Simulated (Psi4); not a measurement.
**B3LYP/6-31G(d) (Cartesian functions) run of SiH2O2F2 (SMILES O[Si](O)(F)F)**

Aim: the vertical singlet–triplet gap of SiH2O2F2 at B3LYP/6-31G* (Cartesian functions), from 2 runs. 

The calculation is run with Psi4 1.11.

2 further runs of the same task are left out: 2 set aside as unsound or not needed.

### Step 1. The system as given

SiH2O2F2: 7 atoms, total charge 0, spin state singlet. SMILES: `O[Si](O)(F)F`. The shape is that of a PBE0-D4/def2-TZVP optimisation. This is one conformer, not always the lowest.

Bond lengths: O1–Si2 1.609 Å, Si2–O3 1.609 Å, Si2–F4 1.583 Å, Si2–F5 1.583 Å, O1–H6 0.957 Å, O3–H7 0.957 Å. Angles: O1–Si2–O3 107.3°, O1–Si2–F4 112.2°, O1–Si2–F5 110.1°, O3–Si2–F4 110.1°, O3–Si2–F5 112.2°, F4–Si2–F5 104.9°, Si2–O1–H6 118.9°, Si2–O3–H7 118.9°.

### Step 2. Energy and forces at B3LYP/6-31G(d) (Cartesian functions)

File input.dat:

```
memory 2200 mb

molecule {
  O
  Si 1 1.609307
  O 2 1.609283 1 107.33654
  F 2 1.582858 3 110.12256 1 -122.45164
  F 2 1.582839 4 104.8519 3 120.94929
  H 1 0.957413 2 118.90297 5 32.84496
  H 3 0.9573 2 118.91056 5 -83.57528
  symmetry c1
  no_reorient
  no_com
}

set basis 6-31G*
set reference rks
set puream false
set e_convergence 1e-09
set d_convergence 1e-08
set scf_type pk
set dft_radial_points 99
set dft_spherical_points 590

result, w = gradient('b3lyp', return_wfn=True)
oeprop(w, 'WIBERG_LOWDIN_INDICES', 'QUADRUPOLE', 'LOWDIN_CHARGES', title='B3LYP')
```

The run is started by

```console
$ psi4 -n 1 input.dat output.dat
```

output.dat:

```text
[...]
  Running in c1 symmetry.
[...]
  Nuclear repulsion =  270.470007934014006
[...]
  Multiplicity = 1
[...]
  Nalpha       = 25
  Nbeta        = 25
[...]
    Number of basis functions: 83
[...]
   @RKS iter   1:  -640.70435524199172   -2.58706e-01   1.18494e-02 DIIS/ADIIS
[...]
   @RKS iter  11:  -641.03857585719607   -1.13687e-12   1.90065e-09 DIIS
[...]
    Orbital Energies [Eh]
    ---------------------
    Doubly Occupied:
       1A    -66.234236     2A    -24.699405     3A    -24.699387
       4A    -19.172644     5A    -19.172642     6A     -5.371067
       7A     -3.731258     8A     -3.731230     9A     -3.729581
      10A     -1.205879    11A     -1.184003    12A     -1.039204
      13A     -1.022383    14A     -0.610217    15A     -0.532254
      16A     -0.529494    17A     -0.495796    18A     -0.460700
      19A     -0.451729    20A     -0.432389    21A     -0.418910
      22A     -0.387059    23A     -0.373288    24A     -0.353842
      25A     -0.345937
[...]
  @RKS Final Energy:  -641.03857585719607
   => Energetics <=
    Nuclear Repulsion Energy =            270.4700079340140064
    One-Electron Energy =               -1427.5591196371403839
    Two-Electron Energy =                 564.5321867230117050
    DFT Exchange-Correlation Energy =     -48.4816508770812291
    Empirical Dispersion Energy =           0.0000000000000000
    VV10 Nonlocal Energy =                  0.0000000000000000
    Total Energy =                       -641.0385758571960650
[...]
  -Total Gradient:
     Atom            X                  Y                   Z
    ------   -----------------  -----------------  -----------------
       1       -0.003043380586     0.007015261717     0.010132429360
       2       -0.000023607150    -0.000909777825    -0.000649824570
       3        0.003101546257     0.011743952784     0.003775711551
       4       -0.010575692901    -0.006039918591    -0.005187295802
       5        0.010586227998    -0.006749044871    -0.004225896679
       6        0.003180327089    -0.006499841894     0.003494267735
       7       -0.003224794609     0.001424240683    -0.007349886985
[...]
 Multipole Moments:
 ------------------------------------------------------------------------------------
     Multipole            Electronic (a.u.)      Nuclear  (a.u.)        Total (a.u.)
 ------------------------------------------------------------------------------------
 L = 1.  Multiply by 2.5417464519 to convert [e a0] to [Debye]
 Dipole X            :         -0.0000156            0.0000218            0.0000062
 Dipole Y            :          2.5552816           -2.4029681            0.1523136
 Dipole Z            :          1.8793441           -1.7672417            0.1121024
 Magnitude           :                                                    0.1891200
 L = 2.  Multiply by 1.3450342976 to convert [e a0^2] to [Debye ang]
 Quadrupole XX       :       -128.0584213          101.9649782          -26.0934431
 Quadrupole XY       :          3.3628035           -4.7619230           -1.3991195
[...]
```

Wall time 12 s (1 thread of Intel Xeon 6975P-C (Granite Rapids), shared host); peak memory 1.1 GiB.

### Step 3. The triplet, same level

File job.py:

```python
import psi4

psi4.set_memory(2200000000)
psi4.set_num_threads(1)
psi4.core.set_output_file('psi4.out', False)

molecule = psi4.geometry("""
0 3
O
Si 1 1.609307
O 2 1.609283 1 107.33654
F 2 1.582858 3 110.12256 1 -122.45164
F 2 1.582839 4 104.8519 3 120.94929
H 1 0.957413 2 118.90297 5 32.84496
H 3 0.9573 2 118.91056 5 -83.57528
units angstrom
symmetry c1
""")

options = {'basis': '6-31G*', 'reference': 'uks', 'puream': False, 'e_convergence': 1e-09, 'd_convergence': 1e-08, 'scf_type': 'pk', 'dft_radial_points': 99, 'dft_spherical_points': 590, 'maxiter': 100}
psi4.set_options(options)

result = psi4.gradient("b3lyp", molecule=molecule)
print('gradient / Eh bohr^-1')
print(result.np.round(6))
```

The run is started by

```console
$ python job.py
```

psi4.out:

```text
[...]
  Running in c1 symmetry.
[...]
  Nuclear repulsion =  270.470007934014006
[...]
  Multiplicity = 3
[...]
  Nalpha       = 26
  Nbeta        = 24
[...]
    Number of basis functions: 83
[...]
   @UKS iter   1:  -640.49107862593155   -4.54298e-02   9.46013e-03 DIIS/ADIIS
[...]
   @UKS iter  24:  -640.72653143003504    1.14824e-11   6.48078e-09 DIIS
[...]
   @S^2 Observed:                2.007102648E+00
[...]
    Orbital Energies [Eh]
    ---------------------
    Alpha Occupied:
       1A    -66.257926     2A    -24.717594     3A    -24.717385
       4A    -19.269417     5A    -19.267067     6A     -5.396974
       7A     -3.756469     8A     -3.756351     9A     -3.755595
      10A     -1.224575    11A     -1.201590    12A     -1.127132
      13A     -1.112871    14A     -0.671446    15A     -0.598842
      16A     -0.560139    17A     -0.524495    18A     -0.496835
      19A     -0.482099    20A     -0.471028    21A     -0.467363
      22A     -0.452673    23A     -0.433492    24A     -0.432688
      25A     -0.422338    26A     -0.060841
    Alpha Virtual:
[...]
  @UKS Final Energy:  -640.72653143003504
   => Energetics <=
    Nuclear Repulsion Energy =            270.4700079340140064
    One-Electron Energy =               -1425.3747474307938319
    Two-Electron Energy =                 562.5493635457617074
    DFT Exchange-Correlation Energy =     -48.3711554790169842
    Empirical Dispersion Energy =           0.0000000000000000
    VV10 Nonlocal Energy =                  0.0000000000000000
    Total Energy =                       -640.7265314300350383
[...]
 Multipole Moments:
 ------------------------------------------------------------------------------------
     Multipole            Electronic (a.u.)      Nuclear  (a.u.)        Total (a.u.)
 ------------------------------------------------------------------------------------
 L = 1.  Multiply by 2.5417464519 to convert [e a0] to [Debye]
 Dipole X            :         -0.0057650            0.0000218           -0.0057432
 Dipole Y            :          2.2371355           -2.4029681           -0.1658326
 Dipole Z            :          1.6273224           -1.7672417           -0.1399194
 Magnitude           :                                                    0.2170504
[...]
  -Total Gradient:
     Atom            X                  Y                   Z
    ------   -----------------  -----------------  -----------------
       1       -0.013573029812     0.055555736728     0.035076044184
       2       -0.000059688817    -0.049479349318    -0.034938848110
       3        0.014418415968     0.051090013846     0.044274107625
       4       -0.015679842681    -0.008613847857    -0.004737926870
       5        0.015747896955    -0.007204094574    -0.006781717891
       6        0.018189060919    -0.059835607858     0.037496182566
       7       -0.019042238669     0.018470758397    -0.070399243707
[...]
```

Standard output:

```text
gradient / Eh bohr^-1
[[-1.3573e-02  5.5556e-02  3.5076e-02]
 [-6.0000e-05 -4.9479e-02 -3.4939e-02]
 [ 1.4418e-02  5.1090e-02  4.4274e-02]
 [-1.5680e-02 -8.6140e-03 -4.7380e-03]
 [ 1.5748e-02 -7.2040e-03 -6.7820e-03]
 [ 1.8189e-02 -5.9836e-02  3.7496e-02]
 [-1.9042e-02  1.8471e-02 -7.0399e-02]]
```

Wall time 29 s (1 thread of Intel Xeon 6975P-C (Granite Rapids), shared host); peak memory 1.1 GiB.

### Step 4. Outcome

At B3LYP/6-31G* (Cartesian functions):

```
                                        quantity          value
                           singlet: total energy  -641.03858 Eh
                          singlet: dipole moment         0.48 D
                            singlet: HOMO energy       -9.41 eV
                            singlet: LUMO energy        0.54 eV
                          singlet: HOMO–LUMO gap        9.95 eV
               singlet: largest force on an atom     0.681 eV/Å
                           triplet: total energy  -640.72653 Eh
                          triplet: dipole moment         0.55 D
     triplet: HOMO energy (highest over α and β)       -1.66 eV
                                   triplet: ⟨S²⟩          2.007
               triplet: largest force on an atom     3.869 eV/Å
vertical energy of the triplet above the singlet       8.491 eV
```

In words: At this shape the triplet lies 8.49 eV (819 kJ/mol) above the singlet. The largest force (singlet) is 0.68 eV/Å: the shape isn't a stationary point for this species at this level.
